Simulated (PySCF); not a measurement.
# C4H5FO2: core binding energies at several levels of theory, part 3 of 4

PySCF 2.14.0. Atoms count from 0.

### 7 X-ray photoelectron lines: HF, X2C

What the job is given:

```
{"job": {"kind": "xps", "xc": "HF"}, "charge": 0, "multiplicity": 1}
O     -0.832019     1.967000    -0.436190
C     -1.429402     0.983837    -0.100415
C     -0.766660    -0.220784     0.547801
F     -1.718970    -1.194282     0.715159
C      0.390928    -0.742464    -0.256675
C      1.659763    -0.019922    -0.275200
O      1.506286    -1.215324     0.457544
H     -2.537811     0.872317    -0.222316
H     -0.387330     0.085732     1.540373
H      0.095044    -1.344030    -1.127514
H      1.762007     0.899978     0.313020
H      2.293570    -0.078228    -1.168229
```

Level: delta-SCF UKS HF, pcX-2 on the ionised atom, pcseg-1 elsewhere, spin-free X2C.

Log:

```text
ground state, core basis on atom 0 (O), 154 functions
  cycle   1  E = -403.39873462  |g| = 1.05e+00
  cycle   2  E = -403.52945913  |g| = 8.30e-01
  cycle   3  E = -403.65169132  |g| = 9.05e-02
  cycle   4  E = -403.65437120  |g| = 3.83e-02
  cycle   5  E = -403.65481513  |g| = 1.16e-02
  cycle   6  E = -403.65488594  |g| = 6.42e-03
  cycle   7  E = -403.65490851  |g| = 2.10e-03
  cycle   8  E = -403.65491121  |g| = 7.04e-04
  cycle   9  E = -403.65491146  |g| = 2.36e-04
  E(ground) = -403.65491146 Eh
hole in O 1s of atom 0
  cycle   1  E = -383.05026764  |g| = 2.19e+00
  cycle   2  E = -383.55933512  |g| = 1.20e+00
  cycle   3  E = -383.86714201  |g| = 1.17e-01
  cycle   4  E = -383.87227730  |g| = 3.07e-02
  cycle   5  E = -383.87296948  |g| = 1.49e-02
  cycle   6  E = -383.87327128  |g| = 5.38e-03
  cycle   7  E = -383.87330762  |g| = 2.87e-03
  cycle   8  E = -383.87331920  |g| = 1.39e-03
  cycle   9  E = -383.87332301  |g| = 4.53e-04
  E(ion) = -383.87332301 Eh   <S^2> = 0.7734   hole on atom = 1.000   binding energy = 538.284 eV
ground state, core basis on atom 1 (C), 154 functions
  cycle   1  E = -403.63259033  |g| = 4.77e-02
  cycle   2  E = -403.63280268  |g| = 3.15e-02
  cycle   3  E = -403.63297323  |g| = 4.52e-03
  cycle   4  E = -403.63297814  |g| = 5.58e-04
  cycle   5  E = -403.63297832  |g| = 2.30e-04
  E(ground) = -403.63297832 Eh
hole in C 1s of atom 1
  cycle   1  E = -392.26641813  |g| = 1.48e+00
  cycle   2  E = -392.53320862  |g| = 9.09e-01
  cycle   3  E = -392.77464825  |g| = 2.41e-01
  cycle   4  E = -392.79585783  |g| = 6.94e-02
  cycle   5  E = -392.79881996  |g| = 3.09e-02
  cycle   6  E = -392.80122772  |g| = 2.99e-02
  cycle   7  E = -392.80238921  |g| = 3.04e-02
  cycle   8  E = -392.79776352  |g| = 2.57e-02
  cycle   9  E = -392.79136273  |g| = 1.45e-02
  cycle  10  E = -392.79089234  |g| = 8.46e-03
[... 30 cycles left out ...]
  cycle  41  E = -392.78994939  |g| = 6.07e-03
  cycle  42  E = -392.78890324  |g| = 1.07e-02
  cycle  43  E = -392.78892697  |g| = 1.06e-02
  cycle  44  E = -392.78893743  |g| = 1.05e-02
  cycle  45  E = -392.78873874  |g| = 1.15e-02
  cycle  46  E = -392.78883493  |g| = 1.10e-02
  cycle  47  E = -392.78872594  |g| = 1.16e-02
  cycle  48  E = -392.78847930  |g| = 1.27e-02
  cycle  49  E = -392.78827636  |g| = 1.37e-02
  cycle  50  E = -392.78795639  |g| = 1.52e-02
hole again with damping 0.5
  cycle   1  E = -392.26641813  |g| = 1.48e+00
  cycle   2  E = -392.53320862  |g| = 9.09e-01
  cycle   3  E = -392.79064636  |g| = 1.12e-01
  cycle   4  E = -392.79539812  |g| = 5.44e-02
  cycle   5  E = -392.79702087  |g| = 3.89e-02
  cycle   6  E = -392.79926044  |g| = 3.03e-02
  cycle   7  E = -392.80156521  |g| = 3.01e-02
  cycle   8  E = -392.80290426  |g| = 3.07e-02
  cycle   9  E = -392.79527098  |g| = 2.27e-02
  cycle  10  E = -392.79143477  |g| = 1.44e-02
[... 60 cycles left out ...]
  cycle  71  E = -392.79073800  |g| = 5.24e-03
  cycle  72  E = -392.79024163  |g| = 5.35e-03
  cycle  73  E = -392.79041815  |g| = 5.08e-03
  cycle  74  E = -392.79044011  |g| = 5.09e-03
  cycle  75  E = -392.79061433  |g| = 5.11e-03
  cycle  76  E = -392.78915598  |g| = 9.53e-03
  cycle  77  E = -392.79091423  |g| = 5.60e-03
  cycle  78  E = -392.79103825  |g| = 5.84e-03
  cycle  79  E = -392.79093993  |g| = 5.60e-03
  cycle  80  E = -392.79059870  |g| = 5.08e-03
hole again, all orbitals by overlap
  cycle   1  E = -392.26641813  |g| = 1.48e+00
  cycle   2  E = -392.53320862  |g| = 9.09e-01
  cycle   3  E = -392.79064636  |g| = 1.12e-01
  cycle   4  E = -392.79539812  |g| = 5.44e-02
  cycle   5  E = -392.79702087  |g| = 3.89e-02
  cycle   6  E = -392.79926044  |g| = 3.03e-02
  cycle   7  E = -392.80156521  |g| = 3.01e-02
  cycle   8  E = -392.80290426  |g| = 3.07e-02
  cycle   9  E = -392.79527098  |g| = 2.27e-02
  cycle  10  E = -392.79143477  |g| = 1.44e-02
[... 60 cycles left out ...]
  cycle  71  E = -392.79073800  |g| = 5.24e-03
  cycle  72  E = -392.79024163  |g| = 5.35e-03
  cycle  73  E = -392.79041815  |g| = 5.08e-03
  cycle  74  E = -392.79044011  |g| = 5.09e-03
  cycle  75  E = -392.79061433  |g| = 5.11e-03
  cycle  76  E = -392.78915598  |g| = 9.53e-03
  cycle  77  E = -392.79091423  |g| = 5.60e-03
  cycle  78  E = -392.79103825  |g| = 5.84e-03
  cycle  79  E = -392.79093993  |g| = 5.60e-03
  cycle  80  E = -392.79059870  |g| = 5.08e-03
  E(ion) = -392.79059870 Eh   <S^2> = 0.8332   hole on atom = 1.000   binding energy = 295.036 eV
ground state, core basis on atom 2 (C), 154 functions
  cycle   1  E = -403.63383626  |g| = 3.52e-02
  cycle   2  E = -403.63401684  |g| = 7.19e-03
  cycle   3  E = -403.63402803  |g| = 3.62e-03
  cycle   4  E = -403.63403077  |g| = 7.90e-04
  cycle   5  E = -403.63403097  |g| = 3.36e-04
  E(ground) = -403.63403097 Eh
hole in C 1s of atom 2
  cycle   1  E = -392.27920976  |g| = 1.49e+00
  cycle   2  E = -392.57960476  |g| = 8.66e-01
  cycle   3  E = -392.81222971  |g| = 1.83e-01
  cycle   4  E = -392.82366822  |g| = 6.19e-02
  cycle   5  E = -392.82532158  |g| = 2.05e-02
  cycle   6  E = -392.82584196  |g| = 1.41e-02
  cycle   7  E = -392.82620305  |g| = 8.63e-03
  cycle   8  E = -392.82642217  |g| = 3.71e-03
  cycle   9  E = -392.82645791  |g| = 2.13e-03
  cycle  10  E = -392.82646853  |g| = 1.39e-03
  cycle  11  E = -392.82647454  |g| = 9.70e-04
  cycle  12  E = -392.82647796  |g| = 8.09e-04
  cycle  13  E = -392.82648039  |g| = 7.81e-04
  cycle  14  E = -392.82648335  |g| = 7.64e-04
  cycle  15  E = -392.82649287  |g| = 7.15e-04
  cycle  16  E = -392.82652189  |g| = 5.50e-04
  cycle  17  E = -392.82653826  |g| = 3.67e-04
  E(ion) = -392.82653826 Eh   <S^2> = 0.8081   hole on atom = 1.000   binding energy = 294.087 eV
ground state, core basis on atom 3 (F), 154 functions
  cycle   1  E = -403.67998661  |g| = 4.04e-02
  cycle   2  E = -403.68009816  |g| = 1.07e-02
  cycle   3  E = -403.68011321  |g| = 5.52e-03
  cycle   4  E = -403.68011794  |g| = 7.69e-04
  cycle   5  E = -403.68011821  |g| = 3.74e-04
  E(ground) = -403.68011821 Eh
hole in F 1s of atom 3
  cycle   1  E = -377.34427452  |g| = 2.56e+00
  cycle   2  E = -378.00953424  |g| = 1.17e+00
  cycle   3  E = -378.23465421  |g| = 8.88e-02
  cycle   4  E = -378.23669532  |g| = 2.87e-02
  cycle   5  E = -378.23701608  |g| = 1.41e-02
  cycle   6  E = -378.23713329  |g| = 4.59e-03
  cycle   7  E = -378.23714843  |g| = 1.36e-03
  cycle   8  E = -378.23715010  |g| = 5.24e-04
  cycle   9  E = -378.23715040  |g| = 2.46e-04
  E(ion) = -378.23715040 Eh   <S^2> = 0.7615   hole on atom = 1.000   binding energy = 692.338 eV
ground state, core basis on atom 4 (C), 154 functions
  cycle   1  E = -403.63306693  |g| = 6.16e-02
  cycle   2  E = -403.63348022  |g| = 3.41e-02
  cycle   3  E = -403.63365832  |g| = 4.17e-03
  cycle   4  E = -403.63366250  |g| = 8.89e-04
  cycle   5  E = -403.63366273  |g| = 3.93e-04
  E(ground) = -403.63366273 Eh
hole in C 1s of atom 4
  cycle   1  E = -392.31526867  |g| = 1.50e+00
  cycle   2  E = -392.62051046  |g| = 8.76e-01
  cycle   3  E = -392.85999009  |g| = 1.55e-01
  cycle   4  E = -392.86911995  |g| = 5.15e-02
  cycle   5  E = -392.87045119  |g| = 2.06e-02
  cycle   6  E = -392.87112950  |g| = 1.35e-02
  cycle   7  E = -392.87163737  |g| = 8.15e-03
  cycle   8  E = -392.87183846  |g| = 4.45e-03
  cycle   9  E = -392.87189627  |g| = 2.27e-03
  cycle  10  E = -392.87190959  |g| = 1.18e-03
  cycle  11  E = -392.87191380  |g| = 6.41e-04
  cycle  12  E = -392.87191515  |g| = 4.90e-04
  E(ion) = -392.87191515 Eh   <S^2> = 0.8108   hole on atom = 1.000   binding energy = 292.842 eV
ground state, core basis on atom 5 (C), 154 functions
  cycle   1  E = -403.63010943  |g| = 3.16e-02
  cycle   2  E = -403.63025092  |g| = 8.43e-03
  cycle   3  E = -403.63026531  |g| = 3.61e-03
  cycle   4  E = -403.63026837  |g| = 6.85e-04
  cycle   5  E = -403.63026852  |g| = 3.31e-04
  E(ground) = -403.63026852 Eh
hole in C 1s of atom 5
  cycle   1  E = -392.32150300  |g| = 1.49e+00
  cycle   2  E = -392.64995511  |g| = 8.29e-01
  cycle   3  E = -392.86221395  |g| = 1.48e-01
  cycle   4  E = -392.87060549  |g| = 5.02e-02
  cycle   5  E = -392.87192218  |g| = 2.06e-02
  cycle   6  E = -392.87264018  |g| = 1.36e-02
  cycle   7  E = -392.87316725  |g| = 7.88e-03
  cycle   8  E = -392.87338974  |g| = 4.02e-03
  cycle   9  E = -392.87344257  |g| = 1.97e-03
  cycle  10  E = -392.87345183  |g| = 1.12e-03
  cycle  11  E = -392.87345438  |g| = 4.86e-04
  E(ion) = -392.87345438 Eh   <S^2> = 0.8127   hole on atom = 1.000   binding energy = 292.708 eV
ground state, core basis on atom 6 (O), 154 functions
  cycle   1  E = -403.65980669  |g| = 3.72e-02
  cycle   2  E = -403.65993206  |g| = 8.71e-03
  cycle   3  E = -403.65994284  |g| = 5.29e-03
  cycle   4  E = -403.65994756  |g| = 5.52e-04
  cycle   5  E = -403.65994770  |g| = 2.20e-04
  E(ground) = -403.65994770 Eh
hole in O 1s of atom 6
  cycle   1  E = -383.05541102  |g| = 2.20e+00
  cycle   2  E = -383.53389473  |g| = 1.25e+00
  cycle   3  E = -383.87434781  |g| = 1.25e-01
  cycle   4  E = -383.87915224  |g| = 2.69e-02
  cycle   5  E = -383.87966483  |g| = 1.53e-02
  cycle   6  E = -383.87992350  |g| = 7.99e-03
  cycle   7  E = -383.88001180  |g| = 3.79e-03
  cycle   8  E = -383.88003319  |g| = 1.37e-03
  cycle   9  E = -383.88003595  |g| = 5.92e-04
  cycle  10  E = -383.88003635  |g| = 2.20e-04
  E(ion) = -383.88003635 Eh   <S^2> = 0.7763   hole on atom = 1.000   binding energy = 538.239 eV
```

It took 90 s on 1 thread of Arm Neoverse V1, shared host; peak memory 0.6 GiB.

Diagnosis: The run did not converge. Numbers from the part that failed are no properties of the molecule.

### 8 X-ray photoelectron lines: SCAN, X2C

Same as in step 7 but for these lines:

```diff
@@ -1,2 +1,2 @@
-{"job": {"kind": "xps", "xc": "HF"}, "charge": 0, "multiplicity": 1}
+{"job": {"kind": "xps", "basis": "pcX-1"}, "charge": 0, "multiplicity": 1}
 O     -0.832019     1.967000    -0.436190
```

Level: delta-SCF UKS SCAN, pcX-1 on the ionised atom, pcseg-1 elsewhere, spin-free X2C.

Log:

```text
ground state, core basis on atom 0 (O), 133 functions
  cycle   1  E = -405.49268575  |g| = 9.77e-01
  cycle   2  E = -404.58811117  |g| = 2.33e+00
  cycle   3  E = -405.65093406  |g| = 2.55e-01
  cycle   4  E = -405.65992887  |g| = 1.59e-01
  cycle   5  E = -405.66403356  |g| = 4.77e-02
  cycle   6  E = -405.66446099  |g| = 1.33e-02
  cycle   7  E = -405.66448528  |g| = 6.65e-03
  cycle   8  E = -405.66449223  |g| = 1.33e-03
  cycle   9  E = -405.66449250  |g| = 3.32e-04
  E(ground) = -405.67357741 Eh
hole in O 1s of atom 0
  cycle   1  E = -385.04212869  |g| = 2.21e+00
  cycle   2  E = -383.12500046  |g| = 2.54e+00
  cycle   3  E = -384.89577159  |g| = 1.45e+00
  cycle   4  E = -385.79862353  |g| = 3.72e-01
  cycle   5  E = -385.80127063  |g| = 2.85e-01
  cycle   6  E = -385.84513226  |g| = 1.30e-01
  cycle   7  E = -385.85542984  |g| = 2.37e-02
  cycle   8  E = -385.85561893  |g| = 1.43e-02
  cycle   9  E = -385.85573098  |g| = 3.59e-03
  cycle  10  E = -385.85573565  |g| = 4.89e-03
  cycle  11  E = -385.85574998  |g| = 2.57e-03
  cycle  12  E = -385.85575589  |g| = 1.73e-03
  cycle  13  E = -385.85575953  |g| = 2.68e-04
  E(ion) = -385.86720351 Eh   <S^2> = 0.7983   hole on atom = 1.000   binding energy = 538.959 eV
ground state, core basis on atom 1 (C), 133 functions
  cycle   1  E = -405.66136491  |g| = 3.49e-02
  cycle   2  E = -405.66095943  |g| = 5.49e-02
  cycle   3  E = -405.66152514  |g| = 1.93e-02
  cycle   4  E = -405.66159287  |g| = 4.27e-03
  cycle   5  E = -405.66159663  |g| = 1.01e-03
  cycle   6  E = -405.66159901  |g| = 1.91e-04
  E(ground) = -405.67336078 Eh
hole in C 1s of atom 1
  cycle   1  E = -394.30408069  |g| = 1.49e+00
  cycle   2  E = -391.64506010  |g| = 2.51e+00
  cycle   3  E = -394.22092422  |g| = 1.19e+00
  cycle   4  E = -394.73467196  |g| = 5.20e-01
  cycle   5  E = -394.79883747  |g| = 3.63e-01
  cycle   6  E = -394.56451011  |g| = 6.53e-01
  cycle   7  E = -394.84571630  |g| = 1.13e-01
  cycle   8  E = -394.82517932  |g| = 2.17e-01
  cycle   9  E = -394.82638058  |g| = 2.12e-01
  cycle  10  E = -394.85126708  |g| = 5.46e-02
  cycle  11  E = -394.85281856  |g| = 1.89e-02
  cycle  12  E = -394.85287608  |g| = 1.71e-02
  cycle  13  E = -394.85298047  |g| = 1.22e-02
  cycle  14  E = -394.85307654  |g| = 1.96e-03
  cycle  15  E = -394.85308109  |g| = 2.40e-03
  cycle  16  E = -394.85308517  |g| = 5.37e-04
  cycle  17  E = -394.85308528  |g| = 1.15e-03
  cycle  18  E = -394.85308448  |g| = 7.58e-04
  cycle  19  E = -394.85308612  |g| = 4.05e-04
  E(ion) = -394.86371670 Eh   <S^2> = 0.9866   hole on atom = 1.000   binding energy = 294.145 eV
ground state, core basis on atom 2 (C), 133 functions
  cycle   1  E = -405.66174627  |g| = 5.39e-02
  cycle   2  E = -405.66055436  |g| = 9.27e-02
  cycle   3  E = -405.66221994  |g| = 2.54e-02
  cycle   4  E = -405.66234484  |g| = 5.20e-03
  cycle   5  E = -405.66234977  |g| = 2.54e-03
  cycle   6  E = -405.66235017  |g| = 3.93e-04
  E(ground) = -405.67394098 Eh
hole in C 1s of atom 2
  cycle   1  E = -394.31176989  |g| = 1.51e+00
  cycle   2  E = -390.47129286  |g| = 3.03e+00
  cycle   3  E = -394.34065503  |g| = 1.13e+00
  cycle   4  E = -394.78292871  |g| = 4.65e-01
  cycle   5  E = -394.84625962  |g| = 2.17e-01
  cycle   6  E = -394.85717592  |g| = 1.43e-01
  cycle   7  E = -394.86486272  |g| = 2.73e-02
  cycle   8  E = -394.86518391  |g| = 5.72e-03
  cycle   9  E = -394.86520527  |g| = 3.42e-03
  cycle  10  E = -394.86521124  |g| = 1.71e-03
  cycle  11  E = -394.86521280  |g| = 9.71e-04
  cycle  12  E = -394.86521334  |g| = 4.63e-04
  E(ion) = -394.87717158 Eh   <S^2> = 0.7717   hole on atom = 1.000   binding energy = 293.795 eV
ground state, core basis on atom 3 (F), 133 functions
  cycle   1  E = -405.65957534  |g| = 4.35e-02
  cycle   2  E = -405.65936888  |g| = 4.45e-02
  cycle   3  E = -405.65977883  |g| = 1.61e-02
  cycle   4  E = -405.65980810  |g| = 9.93e-03
  cycle   5  E = -405.65982359  |g| = 2.72e-03
  cycle   6  E = -405.65982719  |g| = 4.37e-04
  E(ground) = -405.67310615 Eh
hole in F 1s of atom 3
  cycle   1  E = -379.30514074  |g| = 2.57e+00
  cycle   2  E = -378.18448519  |g| = 2.52e+00
  cycle   3  E = -379.49362423  |g| = 1.22e+00
  cycle   4  E = -380.03061134  |g| = 6.25e-01
  cycle   5  E = -380.14183586  |g| = 2.98e-01
  cycle   6  E = -380.17518387  |g| = 9.90e-02
  cycle   7  E = -380.17833436  |g| = 4.36e-02
  cycle   8  E = -380.17909096  |g| = 5.87e-03
  cycle   9  E = -380.17910078  |g| = 3.79e-03
  cycle  10  E = -380.17910843  |g| = 6.53e-04
  cycle  11  E = -380.17910774  |g| = 3.24e-04
  E(ion) = -380.19756111 Eh   <S^2> = 0.7565   hole on atom = 1.000   binding energy = 693.225 eV
ground state, core basis on atom 4 (C), 133 functions
  cycle   1  E = -405.66234525  |g| = 4.19e-02
  cycle   2  E = -405.66199957  |g| = 5.82e-02
  cycle   3  E = -405.66263090  |g| = 6.92e-03
  cycle   4  E = -405.66263343  |g| = 4.76e-03
  cycle   5  E = -405.66263802  |g| = 1.42e-03
  cycle   6  E = -405.66263838  |g| = 4.59e-04
  E(ground) = -405.67444005 Eh
hole in C 1s of atom 4
  cycle   1  E = -394.34014704  |g| = 1.51e+00
  cycle   2  E = -391.80775093  |g| = 2.63e+00
  cycle   3  E = -392.01001149  |g| = 1.89e+00
  cycle   4  E = -394.71232585  |g| = 6.80e-01
  cycle   5  E = -394.80326807  |g| = 4.79e-01
  cycle   6  E = -394.87762213  |g| = 2.22e-01
  cycle   7  E = -394.89681706  |g| = 7.76e-02
  cycle   8  E = -394.89897010  |g| = 2.67e-02
  cycle   9  E = -394.89923606  |g| = 1.01e-02
  cycle  10  E = -394.89927775  |g| = 3.10e-03
  cycle  11  E = -394.89928259  |g| = 1.40e-03
  cycle  12  E = -394.89928316  |g| = 6.11e-04
  cycle  13  E = -394.89928434  |g| = 2.40e-04
  E(ion) = -394.90946031 Eh   <S^2> = 0.7734   hole on atom = 1.000   binding energy = 292.930 eV
ground state, core basis on atom 5 (C), 133 functions
  cycle   1  E = -405.66192798  |g| = 4.51e-02
  cycle   2  E = -405.66136904  |g| = 6.45e-02
  cycle   3  E = -405.66234908  |g| = 7.28e-03
  cycle   4  E = -405.66234829  |g| = 7.94e-03
  cycle   5  E = -405.66235964  |g| = 1.54e-03
  cycle   6  E = -405.66236229  |g| = 3.77e-04
  E(ground) = -405.67360226 Eh
hole in C 1s of atom 5
  cycle   1  E = -394.35101759  |g| = 1.50e+00
  cycle   2  E = -391.49193882  |g| = 2.47e+00
  cycle   3  E = -391.47967806  |g| = 2.05e+00
  cycle   4  E = -394.76112557  |g| = 6.01e-01
  cycle   5  E = -394.83466775  |g| = 4.20e-01
  cycle   6  E = -394.88495466  |g| = 2.16e-01
  cycle   7  E = -394.90360486  |g| = 4.09e-02
  cycle   8  E = -394.90426366  |g| = 1.26e-02
  cycle   9  E = -394.90431804  |g| = 7.55e-03
  cycle  10  E = -394.90434273  |g| = 2.50e-03
  cycle  11  E = -394.90434688  |g| = 1.23e-03
  cycle  12  E = -394.90434769  |g| = 6.34e-04
  cycle  13  E = -394.90434814  |g| = 1.89e-04
  E(ion) = -394.91410071 Eh   <S^2> = 0.7731   hole on atom = 1.000   binding energy = 292.781 eV
ground state, core basis on atom 6 (O), 133 functions
  cycle   1  E = -405.66337791  |g| = 3.80e-02
  cycle   2  E = -405.66316856  |g| = 4.31e-02
  cycle   3  E = -405.66363795  |g| = 6.53e-03
  cycle   4  E = -405.66364221  |g| = 4.06e-03
  cycle   5  E = -405.66364811  |g| = 1.42e-03
  cycle   6  E = -405.66364869  |g| = 3.61e-04
  E(ground) = -405.67273092 Eh
hole in O 1s of atom 6
  cycle   1  E = -385.04264463  |g| = 2.21e+00
  cycle   2  E = -382.65362189  |g| = 2.74e+00
  cycle   3  E = -384.91064126  |g| = 1.36e+00
  cycle   4  E = -385.77272309  |g| = 4.66e-01
  cycle   5  E = -385.78631893  |g| = 3.97e-01
  cycle   6  E = -385.84675632  |g| = 1.13e-01
  cycle   7  E = -385.85210609  |g| = 1.68e-02
  cycle   8  E = -385.85221028  |g| = 7.39e-03
  cycle   9  E = -385.85223312  |g| = 2.47e-03
  cycle  10  E = -385.85223625  |g| = 9.52e-04
  cycle  11  E = -385.85223670  |g| = 4.03e-04
  E(ion) = -385.86306359 Eh   <S^2> = 0.7644   hole on atom = 1.000   binding energy = 539.049 eV
```

Wall time 48 s (1 thread of Arm Neoverse V1, shared host); peak memory 0.6 GiB.

The holes in one table. −ε is the ground-state orbital energy:

```
     hole  stands for                          environment          ΔSCF (eV)  −ε (eV)   ⟨S²⟩
O1s on O0          O0                      aldehyde oxygen             538.96    517.1  0.798
C1s on C1          C1             aldehyde carbonyl carbon  294.15 (doubtful)    276.7  0.987
C1s on C2          C2  sp3 CH bonded to F, α to a carbonyl             293.80    276.5  0.772
F1s on F3          F3            fluorine on an sp3 carbon             693.22    666.6  0.757
C1s on C4          C4                  epoxide ring carbon             292.93    275.7  0.773
C1s on C5          C5                  epoxide ring carbon             292.78    275.4  0.773
O1s on O6          O6                         ether oxygen             539.05    517.1  0.764
```

Doubtful: the ion did not converge, its hole moved, or its ⟨S²⟩ is well above 0.75.

(Continued in part 4 of 4.)
